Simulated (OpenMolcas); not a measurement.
**B3P86/def2-TZVP (RICD fitting, core potential, fitting threshold 1e-06) run of AgH (SMILES [AgH])**

Aim: the energy change on altering one bond length of AgH at B3P86/def2-TZVP (RICD fitting, core potential, fitting threshold 1e-06), from 2 runs. 

Program for the calculation: OpenMolcas 26.06.

### 1 Starting point

AgH: 2 atoms, total charge 0, spin state singlet. SMILES: `[AgH]`. Geometry: the measured bond length.

Bond lengths: Ag1–H2 1.618 Å.

### 2 The energy at B3P86/def2-TZVP (RICD fitting, core potential, fitting threshold 1e-06)

Contents of coord.xyz:

```xyz
2

Ag     0.000000     0.000000     0.000000
H      0.000000     0.000000     1.618100
```

Contents of job.input:

```
&GATEWAY
  BasLib=$CurrDir
  Coord=coord.xyz
  Basis=def2-TZVP
  Group=NoSym
  RICD
  CDThreshold=1e-06

&SEWARD

&SCF
  KSDFT=HYB_GGA_XC_B3P86
  PrOrbitals=0
```

The basis set def2-TZVP is read from a file made from the Basis Set Exchange's data (not shown).

Launch:

```console
$ export MOLCAS_MEM=1860
$ pymolcas job.input > job.log
```

What it wrote, cut to the lines that bear on the results:

```text
--- Start Module: gateway ---
[...]
       Convergence after  12 Iterations
[...]
::    Total KS-DFT energy                            -147.7370287362
[...]
      Total spin, S                                     0.0000000000
[...]
      Total electronic charge=   20.000000
      Total            charge=   -0.000000
[...]
      Dipole Moment (debye):
      Origin of the operator (angstrom)=    0.0000    0.0000    0.0151
                   X= -8.0253E-16               Y= -2.3860E-17               Z= -2.7415E+00           Total=  2.7415E+00
      Quadrupole Moment (debye*angstrom):
[...]
--- Stop Module: scf /rc=_RC_ALL_IS_WELL_ ---
[...]
```

Run time: 2.6 s. Hardware: 1 thread of Arm Neoverse V2, shared host; peak memory 0.095 GiB.

### 3 The distorted shape

Contents of coord.xyz:

```xyz
2

Ag     0.000000     0.000000     0.161800
H      0.000000     0.000000     1.618100
```

Contents of job.input:

```
&GATEWAY
BasLib=$CurrDir
Coord=coord.xyz
Basis=def2-TZVP
Group=NoSym
RICD
CDThreshold=1e-06
&SEWARD
&SCF
KSDFT=HYB_GGA_XC_B3P86
PrOrbitals=0
```

The basis set def2-TZVP is read from a file made from the Basis Set Exchange's data (not shown).

Launch:

```console
$ export MOLCAS_MEM=1860
$ pymolcas job.input > job.log
```

What it wrote, cut to the lines that bear on the results:

```text
--- Start Module: gateway ---
[...]
       Convergence after  12 Iterations
[...]
::    Total KS-DFT energy                            -147.7303042032
[...]
      Total spin, S                                     0.0000000000
[...]
      Total electronic charge=   20.000000
      Total            charge=   -0.000000
[...]
      Dipole Moment (debye):
      Origin of the operator (angstrom)=    0.0000    0.0000    0.1754
                   X=  1.3144E-15               Y=  8.9805E-16               Z= -2.5418E+00           Total=  2.5418E+00
      Quadrupole Moment (debye*angstrom):
[...]
--- Stop Module: scf /rc=_RC_ALL_IS_WELL_ ---
[...]
```

Wall time 2.6 s (1 thread of Arm Neoverse V2, shared host); peak memory 0.095 GiB.

### 4 Results

Level: B3P86/def2-TZVP (RICD fitting, core potential, fitting threshold 1e-06).

| quantity | value |
| --- | --- |
| first shape: total energy | -147.73703 Eh |
| first shape: dipole moment | 2.74 D |
| first shape: HOMO energy | -6.91 eV |
| first shape: LUMO energy | -2.45 eV |
| first shape: HOMO–LUMO gap | 4.46 eV |
| distorted shape: total energy | -147.73030 Eh |
| distorted shape: dipole moment | 2.54 D |
| distorted shape: HOMO energy | -6.86 eV |
| distorted shape: LUMO energy | -2.25 eV |
| distorted shape: HOMO–LUMO gap | 4.61 eV |
| energy change with the Ag1–H2 bond shortened from 1.618 to 1.456 Å | 0.183 eV |

**Reading.** With the Ag1–H2 bond shortened from 1.618 to 1.456 Å the energy rises by 0.18 eV (4.2 kcal/mol). The first shape isn't relaxed at this level, so the change isn't measured from a minimum.
